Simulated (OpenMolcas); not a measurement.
# Yb³⁺ among point charges: CASSCF levels and susceptibility

How does a field of 8 point charges split the states of Yb³⁺, and what χT follows?

The numbers are computed with OpenMolcas 26.06 (state-averaged CASSCF, spin-orbit coupling by RASSI with atomic mean-field integrals), except any that are marked as measured or tabulated.

**1. The system**

| Property | Result |
| --- | --- |
| Species | Yb³⁺ (ytterbium, Z = 70, 67 electrons) |
| Basis | ANO-RCC-VDZP [7s6p4d2f1g], 68 functions |
| Scalar Hamiltonian | DKH2, point nucleus |
| Inactive shells | 1s 2s 2p 3s 3p 3d 4s 4p 4d 5s 5p |
| Active space | 13 electrons in 7 orbitals (4f) |
| Some configurations of this space | 4f¹³ |
| Orbitals | optimised for the highest spin of each parity, averaged over all roots |

Outer shells as boxes (Hund's rule):

4f13
```
4f [↑↓][↑↓][↑↓][↑↓][↑↓][↑↓][↑ ]
```

The ion sits among 8 point charges of -1 e arranged as a square antiprism (D4d), 2.79 Å from the ion, with a polar angle of 52.1° against the regular 57.3°.

The work runs as a chain of OpenMolcas steps in one folder; each step below is one input file. Labels, J, g values, rates, χT and fits are worked out afterwards by a script from the matrices that RASSI stores.

**2. GATEWAY and SEWARD: basis and integrals**

File a.inp:

```
&GATEWAY
Coord
1

Yb 0.0 0.0 0.0
Basis=ANO-RCC-VDZP
Group=NoSym
NoMove
AngMom=0.0 0.0 0.0
AMFI
XField
8 Angstrom 0
2.035150 0.842987 1.712203 -1.000000
-0.842987 2.035150 1.712203 -1.000000
-2.035150 -0.842987 1.712203 -1.000000
0.842987 -2.035150 1.712203 -1.000000
2.035150 -0.842987 -1.712203 -1.000000
0.842987 2.035150 -1.712203 -1.000000
-2.035150 0.842987 -1.712203 -1.000000
-0.842987 -2.035150 -1.712203 -1.000000
&SEWARD
```

The program printed:

```text
Basis set label: YB.ANO-RCC...7S6P4D2F1G.

      Electronic valence basis set:
      ------------------
      Associated Effective Charge  70.000000 au
      Associated Actual Charge     70.000000 au
      Nuclear Model: Point charge

      Shell  nPrim  nBasis  Cartesian Spherical Contaminant
         s      25       7        X
         p      22       6        X
         d      15       4                 X
         f      11       2                 X
         g       4       1                 X
                  Relativistic Douglas-Kroll-Hess integrals:
                    - DKH order of Hamiltonian: 2
                    - DKH order of Properties : 0
                  Atomic mean-field integrals
```

**3. Reference wave functions, doublets, 7 roots**

File a.inp:

```
&RASSCF
FileOrb=start.orb
Symmetry=1
Spin=2
nActEl=13 0 0
Inactive=27
Ras2=7
CIRoot=7 7 1
SDav=7
CIMx=300
Iter=120 100
PrWF=0.3
OrbListing=Nothing
MaxOrb=0
>>> COPY $Project.JobIph JOB001
```

start.orb holds the contracted functions of the basis, ordered by shell, or the orbitals of the step before.

The program printed, cut to the lines that bear on the results:

```text
[...]
      Number of active orbitals                  7
[...]
      Spin quantum number                      0.5
[...]
      Active orbitals                            7
[...]
      Number of CSFs                             7
      Number of root(s) required                 7
[...]
      Convergence after 27 iterations
[...]
      Natural orbitals and occupation numbers for root  1
      sym 1:   2.000000   2.000000   2.000000   2.000000   1.000000   2.000000   2.000000
      Natural orbitals and occupation numbers for root  2
      sym 1:   2.000000   2.000000   1.000000   2.000000   2.000000   2.000000   2.000000
      Natural orbitals and occupation numbers for root  3
      sym 1:   2.000000   2.000000   2.000000   1.000000   2.000000   2.000000   2.000000
::    RASSCF root number  1 Total energy: -14049.58363223
::    RASSCF root number  2 Total energy: -14049.58363223
::    RASSCF root number  3 Total energy: -14049.58361007
::    RASSCF root number  4 Total energy: -14049.58355236
::    RASSCF root number  5 Total energy: -14049.58355236
::    RASSCF root number  6 Total energy: -14049.58253565
::    RASSCF root number  7 Total energy: -14049.58253565
```

**4. RASSI: spin-orbit coupling between the states**

File a.inp:

```
&RASSI
NrOfJobIphs=1 7
1 2 3 4 5 6 7
IphNames
JOB001
EJob
SpinOrbit
DIPRint=1.0
SOCoupling=1000.0
Subsets=2
Property=9
'ANGMOM' 1 'ANGMOM' 2 'ANGMOM' 3 'MLTPL  1' 1 'MLTPL  1' 2 'MLTPL  1' 3
'AMFI' 1 'AMFI' 2 'AMFI' 3
SOProperty=3
'ANGMOM' 1 'ANGMOM' 2 'ANGMOM' 3
```

The program printed, cut to the lines that bear on the results:

```text
SPIN-FREE ENERGIES:
  (Shifted by EMIN (a.u.) =     -14049.5836322301)
 SF State       Relative EMIN(au)   Rel lowest level(eV)    D:o, cm**(-1)      L_eff
     1             0.0000000000        0.0000000000              0.0000         3.0
     2             0.0000000000        0.0000000000              0.0000         3.0
     3             0.0000221554        0.0006028780              4.8625         3.0
     4             0.0000798710        0.0021734005             17.5297         3.0
     5             0.0000798710        0.0021734005             17.5297         3.0
     6             0.0010965789        0.0298394307            240.6712         3.0
     7             0.0010965789        0.0298394307            240.6712         3.0
     Dipole printing threshold changed to   1.00000000E+00
[...]
Eigenvalues of complex Hamiltonian:
   -----------------------------------
  (Shifted by EMIN (a.u.) =     -14049.5836322301)
 SO State       Relative EMIN(au)   Rel lowest level(eV)    D:o, cm**(-1)     J-value
     1            -0.0205606201        0.0000000000              0.0000         3.5
     2            -0.0205606201        0.0000000000              0.0000         3.5
     3            -0.0205532919        0.0001994119              1.6084         3.2
     4            -0.0205532919        0.0001994119              1.6084         3.2
     5            -0.0203524224        0.0056653480             45.6941         2.6
     6            -0.0203524224        0.0056653480             45.6941         2.6
     7            -0.0194561168        0.0300550658            242.4105         1.4
     8            -0.0194561168        0.0300550658            242.4105         1.4
     9             0.0274413782        1.3062009175          10535.2209         2.5
    10             0.0274413782        1.3062009175          10535.2209         2.5
    11             0.0274936767        1.3076240323          10546.6991         2.1
[...]
```

These steps: 9.2 s of run time, 1 thread, shared host.

States without spin-orbit coupling:

| state | degeneracy | E (cm-1) | free-ion L (%) |
| --- | --- | --- | --- |
| doublet | 2 | 0 | F (100) |
| doublet | 1 | 5 | F (100) |
| doublet | 2 | 18 | F (100) |
| doublet | 2 | 241 | F (100) |

With spin-orbit coupling:

```json
{"E (cm-1)": "0.0", "Degeneracy": "2", "2S+1": "2", "J": "3.50", "abs mJ (%)": "1/2 (100)", "g": "1.14 4.57 4.57"}
{"E (cm-1)": "1.6", "Degeneracy": "2", "2S+1": "2", "J": "3.50", "abs mJ (%)": "3/2 (100)", "g": "0.00 0.00 3.43"}
{"E (cm-1)": "45.7", "Degeneracy": "2", "2S+1": "2", "J": "3.50", "abs mJ (%)": "5/2 (100)", "g": "0.00 0.00 5.73"}
{"E (cm-1)": "242.4", "Degeneracy": "2", "2S+1": "2", "J": "3.50", "abs mJ (%)": "7/2 (100)", "g": "0.00 0.00 8.00"}
{"E (cm-1)": "10535", "Degeneracy": "2", "2S+1": "2", "J": "2.50", "abs mJ (%)": "1/2 (100)", "g": "0.86 2.57 2.57"}
{"E (cm-1)": "10547", "Degeneracy": "2", "2S+1": "2", "J": "2.50", "abs mJ (%)": "3/2 (100)", "g": "0.00 0.00 2.57"}
{"E (cm-1)": "10737", "Degeneracy": "2", "2S+1": "2", "J": "2.50", "abs mJ (%)": "5/2 (100)", "g": "0.00 0.00 4.27"}
```

Principal g values are given for doublets only; a zero marks a field direction without first-order Zeeman splitting.

Powder χT (cm³ K/mol): 2.23 at 2 K, 2.23 at 5 K, 2.27 at 10 K, 2.37 at 20 K, 2.47 at 50 K, 2.51 at 100 K, 2.53 at 150 K, 2.55 at 200 K, 2.55 at 250 K, 2.56 at 300 K.

Stevens parameters of the J = 7/2 multiplet, 242 cm⁻¹ wide (cm⁻¹): B20 = 6.896e+00, B40 = 5.942e-02, B60 = 1.708e-04.

Orbitals of the lowest block (energies include the constant potential of the surroundings):

| shell | space | energy (hartree) | mean occupation | ⟨r²⟩ (bohr²) |
| --- | --- | --- | --- | --- |
| 1s | inactive | -2261.4224 | 2.000 | 0.000497 |
| 2s | inactive | -388.0529 | 2.000 | 0.00812 |
| 2p | inactive | -342.9630 | 6.000 | 0.00664 |
| 3s | inactive | -89.4339 | 2.000 | 0.0534 |
| 3p | inactive | -75.4924 | 6.000 | 0.0538 |
| 3d | inactive | -57.9598 | 10.000 | 0.0451 |
| 4s | inactive | -18.5142 | 2.000 | 0.270 |
| 4p | inactive | -13.8198 | 6.000 | 0.305 |
| 4d | inactive | -7.4115 | 10.000 | 0.365 |
| 4f | RAS2 |  | 13.000 | 0.688 |
| 5s | inactive | -2.1188 | 2.000 | 1.68 |
| 5p | inactive | -0.8803 | 6.000 | 2.30 |

**5. What came out**

```
                                            quantity                                value
                                              method                               CASSCF
                              spin-free ground state  doublet, 2-fold in its orbital part
first state of the same spin within the active space                 doublet at 4.86 cm⁻¹
                                        lowest level         2-fold, g = 1.14, 4.57, 4.57
                                          next level                             1.6 cm⁻¹
                                         χT at 300 K                       2.56 cm³ K/mol
                           effective moment at 300 K                              4.53 μB
```

**Reading.** The spin-free ground state (doublet) comes to 100 % from free-ion F terms and keeps the highest spin of the shell. This is an electrostatic model: the charges have no orbitals.

Time and hardware: the OpenMolcas run behind this needed 9.2 s of wall time on one thread (processor not recorded).
